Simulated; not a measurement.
# ThI2 (fluorite): from the first guess to the electronic structure, part 2 of 2

What volume does ThI2 (fluorite) take, and is it a metal or an insulator at this level? The pressure is brought towards zero step by step, and the electronic structure follows. The start comes from a prototype table, not from a measured structure.

DFT PBEsol, scalar-relativistic, plane waves, PAW.

**10. A single point with the electronic structure**

Contents of input.yaml:

```yaml
crystal:
  lattice:
    - [0.0, 3.7449881546, 3.7449881546]
    - [3.7449881546, 0.0, 3.7449881546]
    - [3.7449881546, 3.7449881546, 0.0]
  atoms:
    - { symbol: Th, position: [0.0, 0.0, 0.0] }
    - { symbol: I, position: [0.25, 0.25, 0.25] }
    - { symbol: I, position: [0.75, 0.75, 0.75] }
basis:
  ecutwfc: 420
  ecutrho_ratio: 4
kpoints:
  mp_grid: { grid: [8, 8, 8] }
  band_path:
    path:
      - [[0.0, 0.0, 0.0], [0.5, 0.0, 0.5], [0.625, 0.25, 0.625]]
      - [[0.375, 0.375, 0.75], [0.0, 0.0, 0.0], [0.5, 0.5, 0.5], [0.5, 0.25, 0.75], [0.5, 0.0, 0.5]]
    npoints: 14
hamiltonian:
  xc: pbesol
scf:
  occupations: { method: gaussian, width: 0.05 }
  n_extra_bands: 14
output:
  forces: true
  stress: true
  eigenvalues: true
  populations: true
  hubbard: { sites: [{ species: Th, l: f }] }
  dos: { projected: true, de: 0.02, nscf_kmesh: { grid: [12, 12, 12] } }
  bader: false
  write_density: true
  write_potential: true
  elf: true
  volumetric_format: npy
```

Started as:

```sh
$ dft run input.yaml --threads 4 --pin off --max-ram 4096MiB --backend cpu --events-out ev --progress --plain --runs-dir out
```

What it wrote:

```text
Warning: RAYON_NUM_THREADS=4 ignored (pool sized by the plan → 4); use --threads N
Th: projections on atomic orbitals take those of the free atom [Xe 4f14 5d10] 5f0 6s2 6p6 6d2 7s2, of charge +0.00 (hamiltonian.pseudopotentials.projection_atoms); the dataset's partial waves leave at most 9.8e-5 of an orbital's norm unspanned inside its sphere
scf.n_extra_bands = 14 over 23 filled bands (N_el = 46.0): the run solves 37 bands
Engine: dft, aarch64-unknown-linux-gnu
Pseudopotentials: kind: paw
Pseudopotential: Th, paw, valence charge 12, recommended cutoff 420 eV (normal), Th.paw
Pseudopotential: I, paw, valence charge 17, recommended cutoff 420 eV (normal), I.paw
Functional definition: PBEsol
  exchange = pbesol_x
  correlation = pbesol_c
Crystal: 3 atoms, lattice volume = 105.046 Å³
Basis set: ecut = 420 eV, 2085 PW (Γ), exchange–correlation on 72×72×72 points (8 copies of the dense FFT grid, shifted against one another)
Bands: 37, of which v1, the nominal top of the filled ones, is band 23 counted from 1 (22 counted from 0)
Symmetry: 48 space group operations
Space group: Fm-3m (ITA 225), of the structure as read, at distance tolerance 4.7e-5 Å
k-points: 29 of 512
Non-local potential: Th, projectors of the file, l = 0: 3, l = 1: 2, l = 2: 2, l = 3: 3
Non-local potential: I, projectors of the file, l = 0: 2, l = 1: 2, l = 2: 2, l = 3: 2
PAW form: soft (Blöchl's): semilocal exchange-correlation on the pseudo side does not see the compensation charge
PAW frozen core: Th, regenerated for the run's functional, and the local potential with it (the file was generated under x = pbe(κ = 0.804, μ = 0.2195149727645171), c = pbe(β = 0.06672455060314922))
PAW frozen core: I, regenerated for the run's functional, and the local potential with it (the file was generated under x = pbe(κ = 0.804, μ = 0.2195149727645171), c = pbe(β = 0.06672455060314922))
PAW one-centre angular grid: Th, 590 points (default); XC on 64 Gauss nodes
PAW one-centre angular grid: I, 590 points (default); XC on 64 Gauss nodes
Initial density: superposition of atomic densities (neutral atoms: chi_scale 0, normalization atom), corrected by the library's trained network
Initial wavefunctions: pseudopotential atomic-orbital guess
Functional: x = pbesol(κ = 0.804, μ = 0.12345679012345678), c = pbesol(β = 0.046)
SCF iter   1: F=—  HF=-27922.453781 eV  |F-HF|=—  |Δ(HF+E_count)|=         —  Δρ=4.98e-3  dr2=3.96e-2  ethr=1.77e-3  ⟨swp⟩=6.8  Hψ=5040  notcnv=0  defer=7
preconditioner: auto → LDOS  [metal: Δε(μ)=0.029 eV  Ē_g=8.723 eV  σ=0.050 eV  W_gap=0.32  n_scr=26 (ndim 8)  ℏωp=15.4 eV  f_vac=0.062  D(μ)=4.71/eV (n_scr^D=50)  β→1.0]
SCF iter   2: F=—  HF=-27922.451151 eV  |F-HF|=—  |Δ(HF+E_count)|=   2.63e-3  Δρ=2.50e-3  dr2=7.27e-3  ethr=8.61e-5  ⟨swp⟩=2.2  Hψ=1954  notcnv=0  defer=150
SCF iter   3: F=—  HF=-27922.451689 eV  |F-HF|=—  |Δ(HF+E_count)|=   5.38e-4  Δρ=1.09e-3  dr2=3.41e-3  ethr=1.58e-5  ⟨swp⟩=2.0  Hψ=1555  notcnv=0  defer=150
SCF iter   4: F=—  HF=-27922.451526 eV  |F-HF|=—  |Δ(HF+E_count)|=   1.63e-4  Δρ=3.51e-4  dr2=2.94e-4  ethr=7.42e-6  ⟨swp⟩=2.5  Hψ=1390  notcnv=0  defer=150
SCF iter   5: F=—  HF=-27922.451506 eV  |F-HF|=—  |Δ(HF+E_count)|=   2.01e-5  Δρ=7.24e-5  dr2=1.28e-5  ethr=6.39e-7  ⟨swp⟩=2.0  Hψ=1106  notcnv=0  defer=150
SCF iter   6: F=—  HF=-27922.451507 eV  |F-HF|=—  |Δ(HF+E_count)|=   1.15e-6  Δρ=2.33e-5  dr2=8.28e-7  ethr=2.77e-8  ⟨swp⟩=2.0  Hψ=1197  notcnv=0  defer=150
SCF iter   7: F=—  HF=-27922.451507 eV  |F-HF|=—  |Δ(HF+E_count)|=   1.84e-8  Δρ=8.27e-6  dr2=1.67e-7  ethr=2.17e-10  ⟨swp⟩=16.7  Hψ=8296  notcnv=0
SCF iter   8: F=-27922.451507 eV  HF=-27922.451507 eV  |F-HF|=9.46e-10  |Δ(HF+E_count)|=   5.27e-8  Δρ=1.67e-6  dr2=2.91e-9  ethr=2.17e-10  ⟨swp⟩=9.4  Hψ=5479  notcnv=0
SCF 1 converged in 8 iterations: F = -27922.451507 eV  dr2 = 2.91e-9
NSCF: frozen V_eff on 86 k-points
NSCF: frozen V_eff on 72 k-points
SCF converged after 8 iterations
Free energy (F): -27922.451507 eV
Harris-Foulkes:  -27922.451507 eV  (|F-HF|=9.46e-10)
Internal energy: -27922.446059 eV  (E = F + TS)
E sigma→0 (E₀):  -27922.448783 eV
Entropy (-TS):   -0.005448 eV (-1.816 meV/atom)
Fermi energy:    11.677241 eV
--- Per-component energies (eV) ---
  E_band       = -719.530927
  E_kinetic    = 605.176253
  E_local      = -4225.034278  (includes V_loc(G=0)·N_el)
  E_nonlocal   = -15.243180
  E_hartree    = 2117.159985
  E_xc         = -639.902208
  E_vxc        = -434.457807  (∫ρ·V_xc dr)
  E_paw        = -21349.035052  (= ΣΔE_a)
  E_vpaw       = -884.295638  (= ΣTr[D̂ρ^β])
  E_aug_tail   = 0.000019  (compensation charges beyond the density's cutoff)
  E_ewald      = -4416.529212
  E_core_change = 0.961613  (= ΣΔE_core)
  E_smearing   = -0.005448  (= −TS)
  E_closure    = -0.000000  (closes the sum)
  Σ components = -27922.451507   (vs F -27922.451507, Δ=0.00e0)
--- Forces (eV/Å), atoms counted from 1 ---
  atom   1  Th    -0.00000000     0.00000000    -0.00000000
  atom   2  I      0.00000000     0.00000000     0.00000000
  atom   3  I      0.00000000    -0.00000000     0.00000000
  max |Σ_I F_I| component: 3.47e-18 eV/Å
--- Stress (GPa, compression-positive) ---
       -0.015584      -0.000000      -0.000000
       -0.000000      -0.015584      -0.000000
       -0.000000       0.000000      -0.015584
  P = ⅓ Tr σ = -0.0156 GPa (-0.156 kbar)
--- Band table (eV; the first three rows and the last of 29) ---
  k-point 0: bands = ["-35.3657", "-35.3657", "-35.3656", "-35.3656", "-35.3656", "-35.3638", "-35.3638", "-35.3638", "-35.3598", "-35.3598", "-29.2330", "-7.1799", "-7.1799", "-7.1799", "-3.9431", "-2.4669", "5.1976", "5.1976", "5.1976", "8.0889", "8.0889", "8.0889", "11.1276", "11.1276", "12.5948", "12.6069", "12.6069", "12.6069", "12.8214", "13.0324", "13.0324", "13.0324", "15.0539", "15.0539", "15.0539", "16.0140", "16.0140"]
  k-point 1: bands = ["-35.3656", "-35.3655", "-35.3655", "-35.3655", "-35.3655", "-35.3639", "-35.3639", "-35.3639", "-35.3600", "-35.3600", "-29.2327", "-7.2284", "-7.1832", "-7.1832", "-3.8236", "-2.5361", "5.2813", "5.2813", "5.4123", "7.7744", "7.9133", "7.9133", "11.3420", "11.3420", "12.5876", "12.5876", "12.6093", "12.6700", "12.8177", "12.9965", "12.9965", "13.1863", "14.2475", "14.9002", "14.9002", "16.2588", "16.2588"]
  k-point 2: bands = ["-35.3654", "-35.3653", "-35.3653", "-35.3648", "-35.3648", "-35.3641", "-35.3641", "-35.3641", "-35.3607", "-35.3607", "-29.2318", "-7.3349", "-7.1911", "-7.1911", "-3.5527", "-2.6746", "5.5051", "5.5051", "5.9293", "7.1150", "7.5475", "7.5475", "11.7190", "11.7190", "12.2140", "12.4836", "12.4836", "12.6151", "12.8224", "12.9219", "12.9219", "13.4945", "14.3671", "14.8473", "14.8473", "16.5601", "16.7674"]
  k-point 28: bands = ["-35.3656", "-35.3652", "-35.3647", "-35.3647", "-35.3644", "-35.3644", "-35.3643", "-35.3642", "-35.3611", "-35.3611", "-29.2299", "-7.3782", "-7.3782", "-7.2330", "-2.8925", "-2.8925", "4.7806", "5.4201", "6.7480", "6.7480", "7.8677", "8.3336", "11.7695", "11.8462", "12.3515", "12.3515", "12.5127", "12.5127", "12.5713", "12.8648", "13.1016", "13.2436", "13.2436", "14.1220", "15.7654", "16.5223", "17.4434"]
--- Löwdin populations: 3 sites ---
  site symbol       q [e]
     0     Th     12.2242
     1      I     16.7726
     2      I     16.7726
  spilling = 0.005011 (of n_electrons = 46.000000)
--- Occupation matrices: 1 shell (Löwdin-built; ε = 2.00e-2, provisional) ---
  Th0 f_5F: site group Oh (m-3m)
  Th0 f_5F -      Tr n = 0.3076  λ = 0.021 0.021 0.021 0.055 0.055 0.055 0.079  [3× z(x2-y2) 0.33 (T2u 1.00) T2u(1.00) | 3× z3 0.33 (T1u 1.00) T1u(1.00) | xyz 1.00 (A2u 1.00) A2u(1.00)]
  Tr n, λ and their labels are of the run-group-symmetrised matrices; stabiliser: 96 of 96 elements of G0×{1,Θ} (closed), max defect 2.7e-16 at τ = 4.2e-3
```

It took 14 s on 4 threads of Arm Neoverse N1, shared host; peak memory 0.53 GiB.

This gives: volume 35.015 Å³/atom, pressure -0.02 GPa, no gap.

Band energies at the corners of the path (eV from the Fermi level), the three nearest on each side:

| point | filled | empty |
| --- | --- | --- |
| Γ | -3.59 -0.55 -0.55 | 0.92 0.93 0.93 |
| X | -3.92 -3.19 -0.89 | 0.29 0.73 0.73 |
| U | -3.91 -3.39 -0.33 | 0.55 0.56 0.64 |
| K | -3.91 -3.39 -0.33 | 0.55 0.56 0.64 |
| L | -4.99 -4.62 -4.62 | 0.07 0.07 0.32 |
| W | -4.93 -3.81 -3.34 | 0.09 0.17 0.67 |

Bands that cross the Fermi level on the path (counted from 0), with the number of crossings: 22: 4, 23: 3.

Counts of states by energy window, in eV from the Fermi level:

| from | to | total | Th 5f | I 5p | Th 6d |
| --- | --- | --- | --- | --- | --- |
| -7 | -6 | 2.43 | 0.02 | 1.83 | 0.36 |
| -6 | -5 | 3.64 | 0.05 | 2.86 | 0.53 |
| -5 | -4 | 2.93 | 0.11 | 2.43 | 0.27 |
| -4 | -3 | 2.95 | 0.14 | 2.48 | 0.26 |
| -3 | -2 | 0.00 | 0.00 | 0.00 | 0.00 |
| -2 | -1 | 0.00 | 0.00 | 0.00 | 0.00 |
| -1 | 0 | 1.78 | 0.24 | 0.05 | 1.21 |
| 0 | 1 | 9.70 | 6.79 | 0.11 | 2.22 |
| 1 | 2 | 8.47 | 5.93 | 0.38 | 1.55 |
| 2 | 3 | 2.94 | 0.28 | 0.60 | 1.50 |
| 3 | 4 | 2.53 | 0.11 | 0.52 | 0.75 |


The shells' filling, with natural orbitals sorted by occupation:

| shell | channel | electrons | over 0.8 | 0.2 to 0.8 | under 0.2 |
| --- | --- | --- | --- | --- | --- |
| Th 5f (atom 1) | each spin | 0.31 | 0 | 0 | 7 |

The maps below are laid out on this run's own conventional cell (a, b, c = 7.490, 7.490, 7.490 Å).

Density in a lattice plane of the grid's cell (edges 7.49 and 7.49 Å, at 0.250 of the third edge), which holds I.

Ten even steps from '0' (0.06 e/Å³) to '9' (17.48 e/Å³):
```
000000000000000000000000
000000000000000000000000
000000000000000000000000
000014641000000014641000
000017971000000017971000
000014641000000014641000
000000000000000000000000
000000000000000000000000
000000000000000000000000
000000000000000000000000
000000000000000000000000
000000000000000000000000
000000000000000000000000
000014641000000014641000
000017971000000017971000
000014641000000014641000
000000000000000000000000
000000000000000000000000
000000000000000000000000
000000000000000000000000
```
Columns run along the first of these edges and rows up along the second, over one cell in 24 and 20 even steps from the bottom left corner. Atoms in the plane (fractional): I at (0.25, 0.25), I at (0.75, 0.75), I at (0.25, 0.75), I at (0.75, 0.25).

ELF in the same plane.

Ten even steps from ' ' (0.10) to '@' (0.69):
```
      ::--==++==--::          ::--==++==--::    
    ==%%@@@@@@@@@@%%==      ==%%@@@@@@@@@@%%==  
  ::##@@@@%%##%%@@@@##::  ::##@@@@%%##%%@@@@##::
  --@@@@##--::--##@@@@--  --@@@@##--::--##@@@@--
  --@@%%**..==..**%%@@--  --@@%%**..==..**%%@@--
  --@@@@##--::--##@@@@--  --@@@@##--::--##@@@@--
  ::##@@@@%%##%%@@@@##::  ::##@@@@%%##%%@@@@##::
    ==%%@@@@@@@@@@%%==      ==%%@@@@@@@@@@%%==  
      ::--==++==--::          ::--==++==--::    
                                                
      ::--==++==--::          ::--==++==--::    
    ==%%@@@@@@@@@@%%==      ==%%@@@@@@@@@@%%==  
  ::##@@@@%%##%%@@@@##::  ::##@@@@%%##%%@@@@##::
  --@@@@##--::--##@@@@--  --@@@@##--::--##@@@@--
  --@@%%**..==..**%%@@--  --@@%%**..==..**%%@@--
  --@@@@##--::--##@@@@--  --@@@@##--::--##@@@@--
  ::##@@@@%%##%%@@@@##::  ::##@@@@%%##%%@@@@##::
    ==%%@@@@@@@@@@%%==      ==%%@@@@@@@@@@%%==  
      ::--==++==--::          ::--==++==--::    
                                                
```
Columns run along the first of these edges and rows up along the second, over one cell in 24 and 20 even steps from the bottom left corner. Atoms in the plane (fractional): I at (0.25, 0.25), I at (0.75, 0.75), I at (0.25, 0.75), I at (0.75, 0.25).

Both are smooth fields of the valence electrons: close to the nuclei they are not physical.

The highest ELF values outside the cores: 0.76 on the I–Th line, 1.2 Å from I.

ELF in the plane through atom 1 (Th) and two of its nearest I neighbours, 7.2 Å on a side, that atom in the middle and its first bond to the right.

Ten even steps from '0' (0.04) to '9' (0.85):
```
1000000000257764467872269
2000000001377632336873379
2000000001377642236873279
1000000000258776567762148
0000000000136888877521013
3443210011111356652112343
7777642112455421111257888
7667774126999984113777777
4235786248952588325875324
3624786259610169526874263
4235785238852598426875324
7777773114899996214777667
8887521111245542112467777
3432112566531111100123443
3101257788886310000000000
8412677656778520000000001
9723786322467731000000002
9733786332367731000000002
9622787644677520000000001
```
Atoms in the plane (Å from the middle): I (3.2, 0.0), I (1.1, 3.1), I (-1.1, -3.1), Th (0.0, 0.0), I (-3.2, 0.0).

**11. Results**

The summary covers parts 1 to 2. Changes of volume or cell count from the first structure of part 1.

```
                     quantity                                                                      value
                  space group                                                            Fm-3m (No. 225)
            conventional cell  a = 7.490 Å, b = 7.490 Å, c = 7.490 Å, α = 90.00°, β = 90.00°, γ = 90.00°
                       volume                                                             35.015 Å³/atom
                     pressure                                                                  -0.02 GPa
                          gap                                                               none (metal)
    states at the Fermi level                                                    about 3 per eV per cell
highest ELF outside the cores                                                   0.76, about 1.2 Å from I
```

What this shows: From the first run shown, the volume went from 44.58 to 35.02 Å³/atom (-21.4 %) in 7 runs, where the pressure is zero within 0.02 GPa. There is no gap at this level of theory; the largest share of the states at the Fermi level is Th 6d (76 % of the projected weight). Spin–orbit coupling is left out, though the cell holds Th; in elements this heavy it can shift levels and gaps by tenths of an eV.
